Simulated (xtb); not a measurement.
# GFN1-xTB run of CH6BFOSi (SMILES B[SiH](F)OC)

Aim: the vertical electron affinity of CH6BFOSi at GFN1-xTB, from 2 runs. 

The results are computed with xtb 6.7.1.

4 further runs of the same task are left out: 4 set aside as unsound or not needed.

### Step 1. Starting point

CH6BFOSi: 11 atoms, total charge 0, spin state singlet. SMILES: `B[SiH](F)OC`. Geometry: optimised at GFN2-xTB. This is one conformer, not always the lowest.

Bond lengths: B1–Si2 1.944 Å, Si2–F3 1.634 Å, Si2–O4 1.623 Å, O4–C5 1.400 Å, B1–H6 1.168 Å, B1–H7 1.166 Å, Si2–H8 1.473 Å, C5–H9 1.090 Å, C5–H10 1.091 Å, C5–H11 1.092 Å. Some angles: B1–Si2–F3 113.1°, B1–Si2–O4 108.0°, F3–Si2–O4 106.1°, Si2–O4–C5 129.4°, B1–Si2–H8 119.6°, F3–Si2–H8 98.4°, O4–Si2–H8 110.7°, Si2–B1–H6 119.8°, Si2–B1–H7 123.0°, O4–C5–H9 108.0°.

### Step 2. Energy and forces at GFN1-xTB

.CHRG

```
0
```

.UHF

```
0
```

input.xyz

```xyz
11

B     -1.442950     1.800290     0.445470
Si    -0.332850     0.542110    -0.535280
F      1.009200     1.228040    -1.167040
O      0.188430    -0.587170     0.508100
C      1.099190    -1.631050     0.305630
H     -1.535660     2.903790     0.075340
H     -2.079540     1.495470     1.373840
H     -0.852380    -0.082600    -1.763800
H      1.283010    -2.109860     1.267650
H      2.039360    -1.251220    -0.097820
H      0.689590    -2.364710    -0.391700
```

Launch:

```bash
$ xtb input.xyz --grad --json --gfn 1 -P 1 | tee out.txt
```

Standard output, shortened:

```text
* xtb version 6.7.1
[...]
          :  # basis functions                  38          :
[...]
          :  # electrons                        30          :
[...]
          :  Hamiltonian                  GFN1-xTB          :
[...]
          :  net charge                          0          :
          :  unpaired electrons                  0          :
[...]
   *** convergence criteria satisfied after 10 iterations ***
[...]
         ::                     SUMMARY                     ::
         :::::::::::::::::::::::::::::::::::::::::::::::::::::
         :: total energy             -18.544139943018 Eh    ::
         :: gradient norm              0.040476721737 Eh/a0 ::
         :: HOMO-LUMO gap              2.688065600611 eV    ::
         ::.................................................::
         :: SCC energy               -18.676997400109 Eh    ::
         :: -> electrostatic           0.048750289469 Eh    ::
         :: repulsion energy           0.135926174543 Eh    ::
         :: dispersion energy         -0.003068717452 Eh    ::
         :: halogen bond corr.         0.000000000000 Eh    ::
         :: add. restraining           0.000000000000 Eh    ::
         :: total charge              -0.000000000000 e     ::
         :::::::::::::::::::::::::::::::::::::::::::::::::::::
[...]
        15        2.0000           -0.4152733             -11.3002 (HOMO)
        16                         -0.3164887              -8.6121 (LUMO)
[...]
     #   Z sym  total        # sym  WBO       # sym  WBO       # sym  WBO
 ---------------------------------------------------------------------------
     1   5 B    2.980 --     2 Si   1.004     7 H    0.947     6 H    0.947
     2  14 Si   4.582 --     4 O    1.333     3 F    1.202     1 B    1.004
                             8 H    0.924
     3   9 F    1.261 --     2 Si   1.202
     4   8 O    2.333 --     2 Si   1.333     5 C    0.913
     5   6 C    3.907 --     9 H    0.986    11 H    0.986    10 H    0.984
                             4 O    0.913
     6   1 H    0.996 --     1 B    0.947
     7   1 H    0.997 --     1 B    0.947
     8   1 H    0.994 --     2 Si   0.924
     9   1 H    1.017 --     5 C    0.986
    10   1 H    1.007 --     5 C    0.984
    11   1 H    1.009 --     5 C    0.986
[...]
          | TOTAL ENERGY              -18.544139943018 Eh   |
          | GRADIENT NORM               0.040476721737 Eh/α |
          | HOMO-LUMO GAP               2.688065600611 eV   |
           -------------------------------------------------
[...]
```

Standard error:

```text
normal termination of xtb
```

It took 0.029 s on 1 thread of Intel Xeon 6975P-C (Granite Rapids), shared host.

### Step 3. The doublet anion: a single-point energy at GFN1-xTB

input.inp

```
$chrg -1
$spin 1
$end
```

mol.coord

```
$coord
     -2.726780311529      3.402055044903      0.841816296737  b
     -0.628995340582      1.024439429421     -1.011532599990  si
      1.907111604972      2.320659270085     -2.205385976483  f
      0.356081093663     -1.109590488597      0.960169843922  o
      2.077168058927     -3.082237795571      0.577556995469  c
     -2.901976820543      5.487367823427      0.142371966229  h
     -3.929761065204      2.826028727594      2.596181339056  h
     -1.610764754109     -0.156091377894     -3.333098938615  h
      2.424537515156     -3.987057561303      2.395511321882  h
      3.853831869517     -2.364463121654     -0.184853009511  h
      1.303136238281     -4.468654264164     -0.740205723016  h
$end
```

Launch:

```bash
$ xtb mol.coord --iterations 30 --input input.inp --dipole --gfn 1 --sp | tee run.log
```

Standard output, shortened:

```text
* xtb version 6.7.1
[...]
          :  # basis functions                  38          :
[...]
          :  # electrons                        31          :
[...]
          :  Hamiltonian                  GFN1-xTB          :
[...]
          :  net charge                         -1          :
          :  unpaired electrons                  1          :
[...]
   *** convergence criteria satisfied after 11 iterations ***
[...]
         ::                     SUMMARY                     ::
         :::::::::::::::::::::::::::::::::::::::::::::::::::::
         :: total energy             -18.734256597553 Eh    ::
         :: gradient norm              0.067525796873 Eh/a0 ::
         :: HOMO-LUMO gap              2.002448270073 eV    ::
         ::.................................................::
         :: SCC energy               -18.867114054640 Eh    ::
         :: -> electrostatic           0.170140386659 Eh    ::
         :: repulsion energy           0.135926174539 Eh    ::
         :: dispersion energy         -0.003068717452 Eh    ::
         :: halogen bond corr.         0.000000000000 Eh    ::
         :: add. restraining           0.000000000000 Eh    ::
         :: total charge              -1.000000000000 e     ::
         :::::::::::::::::::::::::::::::::::::::::::::::::::::
[...]
        16        1.0000           -0.0710402              -1.9331 (HOMO)
        17                          0.0025485               0.0693 (LUMO)
[...]
          | TOTAL ENERGY              -18.734256597553 Eh   |
          | GRADIENT NORM               0.067525796873 Eh/α |
          | HOMO-LUMO GAP               2.002448270073 eV   |
           -------------------------------------------------
[...]
```

Standard error:

```text
normal termination of xtb
```

It took 0.029 s on 1 thread of Intel Xeon 6975P-C (Granite Rapids), shared host.

### Step 4. Outcome

At GFN1-xTB:

```
                                         quantity         value
                   singlet CH6BFOSi: total energy  -18.54414 Eh
                  singlet CH6BFOSi: dipole moment        1.40 D
                    singlet CH6BFOSi: HOMO energy     -11.30 eV
                    singlet CH6BFOSi: LUMO energy      -8.61 eV
                  singlet CH6BFOSi: HOMO–LUMO gap       2.69 eV
              singlet CH6BFOSi: dispersion energy  -8.06 kJ/mol
       singlet CH6BFOSi: largest force on an atom    1.204 eV/Å
                      doublet anion: total energy  -18.73426 Eh
       doublet anion: HOMO energy (partly filled)      -1.93 eV
                       doublet anion: LUMO energy       0.07 eV
                 doublet anion: dispersion energy  -8.06 kJ/mol
vertical electron affinity (to the doublet anion)      5.173 eV
```

At fixed nuclei the extra electron is bound by 5.17 eV (499 kJ/mol). The largest force (singlet CH6BFOSi) is 1.20 eV/Å: the shape isn't a stationary point for this species at this level. A minimal valence basis can't be trusted even for the sign of an electron affinity. xTB total energies overstate such differences by several eV unless an empirical shift is taken off; none is applied here. Mulliken charges (singlet CH6BFOSi) run from -0.41 on O4 to +0.44 on Si2.
